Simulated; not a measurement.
# Alloy of AlN and SiC (18 of 96 Al sites, 18 of 96 N sites exchanged), 192 atoms

Wanted: the relaxed alloy cell and its gap (PBEsol, HSE06 and r²SCAN).

Program: an electronic-structure code, PAW, plane waves. These are calculated values, not measurements.

### 1 The system as built

192 atoms (78 Al, 18 Si, 78 N, 18 C); a = 12.427 Å, b = 16.143 Å, c = 9.991 Å, α = 90.00°, β = 90.00°, γ = 90.00°. All atoms were shaken off their sites by about 0.02 Å along each axis; atoms next to an added one may be pushed further to make room.

Steps to follow: (2) PBEsol cell relaxation at the single k point (½, ½, ½), on 1 × NVIDIA GB300 Max-Q with 8 threads of Arm Neoverse-V2; (3) HSE06 single point at the Γ point alone, on 1 × NVIDIA GB300 Max-Q with 8 threads of Arm Neoverse-V2; (4) r²SCAN single point at the Γ point alone, on 1 × NVIDIA GB300 Max-Q with 8 threads of Arm Neoverse-V2.

### 2 Relaxing cell and atoms with PBEsol

in.yaml reads:

```yaml
crystal:
  lattice:
    - [12.426537, 0.000000, 0.000000]
    - [0.000000, 16.142545, 0.000000]
    - [0.000000, 0.000000, 9.991393]
  atoms:
    - { symbol: Al, position: [0.123279, 0.056232, 0.247985] }
    - { symbol: Al, position: [0.126719, 0.054628, 0.751304] }
    - { symbol: Al, position: [0.999238, 0.221012, 0.248498] }
    - { symbol: Al, position: [0.998935, 0.221531, 0.749084] }
    - { symbol: Al, position: [0.377302, 0.055423, 0.247209] }
    - { symbol: Al, position: [0.376260, 0.055510, 0.749389] }
    - { symbol: Al, position: [0.247375, 0.223279, 0.746937] }
    - { symbol: Al, position: [0.124331, 0.387631, 0.248466] }
    - { symbol: Al, position: [0.121467, 0.388554, 0.752158] }
    - { symbol: Al, position: [0.999026, 0.554297, 0.246760] }
    - { symbol: Al, position: [0.003346, 0.557645, 0.749461] }
    - { symbol: Al, position: [0.623802, 0.057419, 0.251084] }
    - { symbol: Al, position: [0.625540, 0.052470, 0.751667] }
    - { symbol: Al, position: [0.498714, 0.222719, 0.247296] }
    - { symbol: Al, position: [0.497006, 0.222078, 0.750470] }
    - { symbol: Al, position: [0.372719, 0.390343, 0.248815] }
    - { symbol: Al, position: [0.373098, 0.390732, 0.747819] }
    - { symbol: Al, position: [0.250685, 0.554400, 0.747179] }
    - { symbol: Al, position: [0.126614, 0.722691, 0.245320] }
    - { symbol: Al, position: [0.124265, 0.721538, 0.749826] }
    - { symbol: Al, position: [0.997479, 0.888963, 0.251955] }
    - { symbol: Al, position: [0.000592, 0.888715, 0.750699] }
    - { symbol: Al, position: [0.875563, 0.054141, 0.750553] }
    - { symbol: Al, position: [0.751495, 0.222439, 0.249136] }
    - { symbol: Al, position: [0.746805, 0.222131, 0.746047] }
    - { symbol: Al, position: [0.626301, 0.388953, 0.249701] }
    - { symbol: Al, position: [0.624463, 0.387343, 0.747380] }
    - { symbol: Al, position: [0.500499, 0.556456, 0.250741] }
    - { symbol: Al, position: [0.500883, 0.555665, 0.748659] }
    - { symbol: Al, position: [0.375925, 0.720299, 0.749499] }
    - { symbol: Al, position: [0.248993, 0.888067, 0.247420] }
    - { symbol: Al, position: [0.251556, 0.888523, 0.746027] }
    - { symbol: Al, position: [0.875606, 0.388352, 0.246999] }
    - { symbol: Al, position: [0.875331, 0.389985, 0.750950] }
    - { symbol: Al, position: [0.751524, 0.555276, 0.247942] }
    - { symbol: Al, position: [0.750327, 0.557537, 0.746248] }
    - { symbol: Al, position: [0.625558, 0.723283, 0.247362] }
    - { symbol: Al, position: [0.624858, 0.723355, 0.748230] }
    - { symbol: Al, position: [0.502660, 0.888512, 0.247677] }
    - { symbol: Al, position: [0.502497, 0.888178, 0.750896] }
    - { symbol: Al, position: [0.879046, 0.720519, 0.244631] }
    - { symbol: Al, position: [0.749608, 0.890984, 0.248240] }
    - { symbol: Al, position: [0.001107, 0.111258, 0.501314] }
    - { symbol: Al, position: [0.999016, 0.109146, 0.997613] }
    - { symbol: Al, position: [0.247085, 0.111250, 0.500437] }
    - { symbol: Al, position: [0.249705, 0.110681, 0.000482] }
    - { symbol: Al, position: [0.126523, 0.277920, 0.502302] }
    - { symbol: Al, position: [0.998491, 0.443081, 0.500352] }
    - { symbol: Al, position: [0.001268, 0.445406, 0.998631] }
    - { symbol: Al, position: [0.501305, 0.110793, 0.501865] }
    - { symbol: Al, position: [0.374838, 0.277884, 0.498730] }
    - { symbol: Al, position: [0.373973, 0.276253, 0.995675] }
    - { symbol: Al, position: [0.124506, 0.612415, 0.000280] }
    - { symbol: Al, position: [0.999778, 0.776130, 0.998355] }
    - { symbol: Al, position: [0.747484, 0.110360, 0.499951] }
    - { symbol: Al, position: [0.750266, 0.112475, 0.001015] }
    - { symbol: Al, position: [0.626068, 0.277901, 0.998175] }
    - { symbol: Al, position: [0.499418, 0.442424, 0.497033] }
    - { symbol: Al, position: [0.503304, 0.444216, 0.000260] }
    - { symbol: Al, position: [0.374745, 0.611587, 0.498052] }
    - { symbol: Al, position: [0.374231, 0.611002, 0.999233] }
    - { symbol: Al, position: [0.249982, 0.779026, 0.497869] }
    - { symbol: Al, position: [0.249220, 0.777057, 0.998966] }
    - { symbol: Al, position: [0.123715, 0.946732, 0.997775] }
    - { symbol: Al, position: [0.874294, 0.278536, 0.498385] }
    - { symbol: Al, position: [0.875857, 0.276598, 0.000220] }
    - { symbol: Al, position: [0.750505, 0.447585, 0.498039] }
    - { symbol: Al, position: [0.750376, 0.445182, 0.999498] }
    - { symbol: Al, position: [0.625974, 0.611231, 0.497888] }
    - { symbol: Al, position: [0.624699, 0.608785, 0.998553] }
    - { symbol: Al, position: [0.500498, 0.776574, 0.501453] }
    - { symbol: Al, position: [0.373524, 0.944294, 0.495141] }
    - { symbol: Al, position: [0.373704, 0.942847, 0.995564] }
    - { symbol: Al, position: [0.874194, 0.611908, 0.497226] }
    - { symbol: Al, position: [0.749412, 0.777867, 0.499725] }
    - { symbol: Al, position: [0.751697, 0.778463, 0.999216] }
    - { symbol: Al, position: [0.622915, 0.943854, 0.498216] }
    - { symbol: Al, position: [0.874865, 0.946127, 0.998852] }
    - { symbol: Si, position: [0.250997, 0.221546, 0.249456] }
    - { symbol: Si, position: [0.250344, 0.556657, 0.250037] }
    - { symbol: Si, position: [0.874683, 0.053795, 0.249484] }
    - { symbol: Si, position: [0.377051, 0.723984, 0.250718] }
    - { symbol: Si, position: [0.874933, 0.723417, 0.750817] }
    - { symbol: Si, position: [0.747345, 0.886556, 0.744497] }
    - { symbol: Si, position: [0.124848, 0.276635, 0.999814] }
    - { symbol: Si, position: [0.501108, 0.111242, 0.996478] }
    - { symbol: Si, position: [0.251411, 0.444623, 0.499677] }
    - { symbol: Si, position: [0.251869, 0.445472, 0.997286] }
    - { symbol: Si, position: [0.125833, 0.609478, 0.496328] }
    - { symbol: Si, position: [0.998406, 0.779482, 0.498850] }
    - { symbol: Si, position: [0.622374, 0.275159, 0.497148] }
    - { symbol: Si, position: [0.125172, 0.946581, 0.500271] }
    - { symbol: Si, position: [0.500581, 0.777030, 0.001066] }
    - { symbol: Si, position: [0.875321, 0.610951, 0.996899] }
    - { symbol: Si, position: [0.623940, 0.943473, 0.996584] }
    - { symbol: Si, position: [0.875330, 0.945201, 0.500998] }
    - { symbol: N, position: [0.999147, 0.109755, 0.189540] }
    - { symbol: N, position: [0.251946, 0.109527, 0.189399] }
    - { symbol: N, position: [0.252060, 0.111566, 0.690722] }
    - { symbol: N, position: [0.127132, 0.277717, 0.187499] }
    - { symbol: N, position: [0.123988, 0.279414, 0.690030] }
    - { symbol: N, position: [0.998545, 0.444229, 0.189831] }
    - { symbol: N, position: [0.502067, 0.109953, 0.188400] }
    - { symbol: N, position: [0.498446, 0.112887, 0.689208] }
    - { symbol: N, position: [0.374220, 0.276710, 0.191000] }
    - { symbol: N, position: [0.248145, 0.443806, 0.188620] }
    - { symbol: N, position: [0.127146, 0.611560, 0.186885] }
    - { symbol: N, position: [0.129521, 0.611122, 0.688581] }
    - { symbol: N, position: [0.997577, 0.776968, 0.187519] }
    - { symbol: N, position: [0.999344, 0.778380, 0.690834] }
    - { symbol: N, position: [0.751142, 0.111572, 0.188772] }
    - { symbol: N, position: [0.623496, 0.277014, 0.189769] }
    - { symbol: N, position: [0.625571, 0.276074, 0.689297] }
    - { symbol: N, position: [0.501579, 0.443966, 0.188413] }
    - { symbol: N, position: [0.376892, 0.610625, 0.193711] }
    - { symbol: N, position: [0.371722, 0.610715, 0.687951] }
    - { symbol: N, position: [0.248675, 0.775680, 0.188029] }
    - { symbol: N, position: [0.250761, 0.778951, 0.688690] }
    - { symbol: N, position: [0.121571, 0.943325, 0.187250] }
    - { symbol: N, position: [0.123072, 0.944556, 0.692583] }
    - { symbol: N, position: [0.875452, 0.276370, 0.188923] }
    - { symbol: N, position: [0.874004, 0.277137, 0.687698] }
    - { symbol: N, position: [0.750228, 0.445686, 0.189620] }
    - { symbol: N, position: [0.749253, 0.445025, 0.691356] }
    - { symbol: N, position: [0.623637, 0.610148, 0.187296] }
    - { symbol: N, position: [0.496614, 0.777008, 0.188124] }
    - { symbol: N, position: [0.372801, 0.945676, 0.192380] }
    - { symbol: N, position: [0.374283, 0.943373, 0.692995] }
    - { symbol: N, position: [0.874267, 0.612421, 0.187789] }
    - { symbol: N, position: [0.875185, 0.610126, 0.688455] }
    - { symbol: N, position: [0.751227, 0.780153, 0.190481] }
    - { symbol: N, position: [0.748087, 0.778192, 0.687431] }
    - { symbol: N, position: [0.624732, 0.942625, 0.188367] }
    - { symbol: N, position: [0.628952, 0.943783, 0.689434] }
    - { symbol: N, position: [0.873753, 0.944507, 0.185452] }
    - { symbol: N, position: [0.126613, 0.054740, 0.436459] }
    - { symbol: N, position: [0.002509, 0.222968, 0.441210] }
    - { symbol: N, position: [0.999439, 0.219842, 0.937872] }
    - { symbol: N, position: [0.377598, 0.054950, 0.441735] }
    - { symbol: N, position: [0.371289, 0.053479, 0.936674] }
    - { symbol: N, position: [0.251389, 0.223053, 0.438074] }
    - { symbol: N, position: [0.249908, 0.222659, 0.939934] }
    - { symbol: N, position: [0.126551, 0.386543, 0.436140] }
    - { symbol: N, position: [0.126732, 0.388605, 0.941883] }
    - { symbol: N, position: [0.995795, 0.553976, 0.438649] }
    - { symbol: N, position: [0.999166, 0.555550, 0.938871] }
    - { symbol: N, position: [0.623433, 0.056090, 0.440285] }
    - { symbol: N, position: [0.627748, 0.054822, 0.940058] }
    - { symbol: N, position: [0.497973, 0.222647, 0.441781] }
    - { symbol: N, position: [0.499745, 0.221007, 0.940442] }
    - { symbol: N, position: [0.373496, 0.389075, 0.441957] }
    - { symbol: N, position: [0.375013, 0.388476, 0.941730] }
    - { symbol: N, position: [0.126307, 0.722835, 0.940584] }
    - { symbol: N, position: [0.002657, 0.888930, 0.435732] }
    - { symbol: N, position: [0.003284, 0.888491, 0.937831] }
    - { symbol: N, position: [0.876292, 0.056310, 0.438601] }
    - { symbol: N, position: [0.876135, 0.055365, 0.939235] }
    - { symbol: N, position: [0.621865, 0.389610, 0.938299] }
    - { symbol: N, position: [0.499015, 0.557156, 0.439439] }
    - { symbol: N, position: [0.498602, 0.553943, 0.937904] }
    - { symbol: N, position: [0.373056, 0.723047, 0.439209] }
    - { symbol: N, position: [0.375333, 0.722754, 0.938477] }
    - { symbol: N, position: [0.248450, 0.887985, 0.937356] }
    - { symbol: N, position: [0.873687, 0.388395, 0.442690] }
    - { symbol: N, position: [0.873296, 0.390549, 0.938011] }
    - { symbol: N, position: [0.752058, 0.557038, 0.440060] }
    - { symbol: N, position: [0.748894, 0.556277, 0.939975] }
    - { symbol: N, position: [0.620465, 0.723880, 0.437570] }
    - { symbol: N, position: [0.623352, 0.722859, 0.941281] }
    - { symbol: N, position: [0.500410, 0.890709, 0.938919] }
    - { symbol: N, position: [0.873428, 0.722617, 0.438580] }
    - { symbol: N, position: [0.874109, 0.721489, 0.940330] }
    - { symbol: N, position: [0.749438, 0.887013, 0.441366] }
    - { symbol: N, position: [0.749098, 0.888524, 0.939996] }
    - { symbol: C, position: [0.001495, 0.110440, 0.689986] }
    - { symbol: C, position: [0.001514, 0.443192, 0.688109] }
    - { symbol: C, position: [0.374805, 0.278257, 0.686822] }
    - { symbol: C, position: [0.248279, 0.442658, 0.683227] }
    - { symbol: C, position: [0.750022, 0.112414, 0.687095] }
    - { symbol: C, position: [0.501821, 0.446107, 0.690275] }
    - { symbol: C, position: [0.624267, 0.610016, 0.686688] }
    - { symbol: C, position: [0.502169, 0.778515, 0.691656] }
    - { symbol: C, position: [0.874370, 0.943296, 0.688987] }
    - { symbol: C, position: [0.125190, 0.053778, 0.940905] }
    - { symbol: C, position: [0.250908, 0.554983, 0.440370] }
    - { symbol: C, position: [0.249961, 0.555149, 0.939890] }
    - { symbol: C, position: [0.125130, 0.723549, 0.443137] }
    - { symbol: C, position: [0.750459, 0.224201, 0.438293] }
    - { symbol: C, position: [0.751172, 0.223266, 0.938949] }
    - { symbol: C, position: [0.625240, 0.389342, 0.437541] }
    - { symbol: C, position: [0.248798, 0.889802, 0.436485] }
    - { symbol: C, position: [0.499541, 0.887689, 0.438249] }
kpoints:
  mp_grid: { grid: [1, 1, 1], shift: [0.5, 0.5, 0.5] }
hamiltonian:
  xc: pbesol
scf:
  occupations: { method: fermi_dirac, width: 0.01 }
relax:
  f_tol: 0.03
  max_steps: 80
  escape_saddle: false
  adjacent_minimum: "off"
  cell: { fix: [alpha, beta, gamma] }
output:
  forces: true
  eigenvalues: true
  populations: true
```

Launch:

```console
$ dft run in.yaml --threads 8 --pin off --max-ram 118750MiB --runs-dir r --events-out ev --progress --plain --backend cuda --devices 0,
```

From the report of the run (the log itself wasn't saved):

| item | value |
| --- | --- |
| plane waves | 39395 |
| k points | 1 |
| bands | 576 |
| electrons | 768 |
| SCF iterations of the last step | 8 |
| free energy (eV) | -86275.6691 |
| E at zero smearing (eV) | -86275.6691 |
| Fermi energy (eV) | 10.353 |
| largest force (eV/Å) | 0.007 on atom 96 |
| pressure (GPa) | 0.02 |

Wall time 17 s (1 × NVIDIA GB300 Max-Q with 8 threads of Arm Neoverse-V2, shared host); peak host memory 2.6 GiB.

Recorded steps of the relaxation (solves on a freshly chosen basis count as rows, and their energies jump a little):

| accepted step | energy change (eV) | largest force component (eV/Å) | SCF cycles | pressure (GPa) |
| --- | --- | --- | --- | --- |
| 1 | 0.000 | 4.305 | 9 | 1.86 |
| 2 | -12.551 | 2.740 | 6 | 0.03 |
| 3 | -17.617 | 0.529 | 7 | -0.37 |
| 4 | -17.779 | 0.317 | 6 | 0.11 |
| 5 | -17.849 | 0.054 | 6 | -0.01 |
| 6 | -17.851 | 0.040 | 6 | 0.01 |
| 7 | -17.852 | 0.006 | 6 | 0.00 |
| 8 | -17.897 | 0.005 | 8 | 0.02 |

Largest shifts, less the median shift:

| atom | shift (Å) | dx | dy | dz |
| --- | --- | --- | --- | --- |
| N148 | 0.240 | -0.184 | -0.125 | 0.089 |
| N156 | 0.238 | 0.016 | -0.200 | -0.129 |
| N138 | 0.235 | 0.139 | 0.152 | 0.113 |
| N140 | 0.209 | 0.147 | 0.121 | 0.086 |
| N132 | 0.200 | 0.109 | 0.068 | 0.153 |
| N130 | 0.195 | 0.022 | 0.188 | 0.049 |
| N144 | 0.180 | 0.089 | -0.092 | 0.127 |
| N146 | 0.179 | -0.092 | 0.136 | 0.071 |

|  | before | after | change |
| --- | --- | --- | --- |
| a (Å) | 12.427 | 12.467 | +0.33 % |
| b (Å) | 16.143 | 16.213 | +0.44 % |
| c (Å) | 9.991 | 9.978 | -0.13 % |
| volume (Å³/atom) | 10.439 | 10.504 | +0.63 % |

Bond lengths by pair after relaxation (within a distance cut, which drops stretched bonds):

| pair | count | mean (Å) | spread (Å) | least | most |
| --- | --- | --- | --- | --- | --- |
| Al–C | 60 | 1.912 | 0.040 | 1.836 | 2.032 |
| Al–N | 252 | 1.925 | 0.054 | 1.801 | 2.107 |
| C–Si | 12 | 1.827 | 0.041 | 1.773 | 1.915 |
| N–Si | 60 | 1.800 | 0.045 | 1.731 | 1.964 |

At the single k point (½, ½, ½) the filled levels end at 9.158 eV and the empty ones begin at 11.548 eV, a spacing of 2.39 eV.

[end of part 1 of 2]
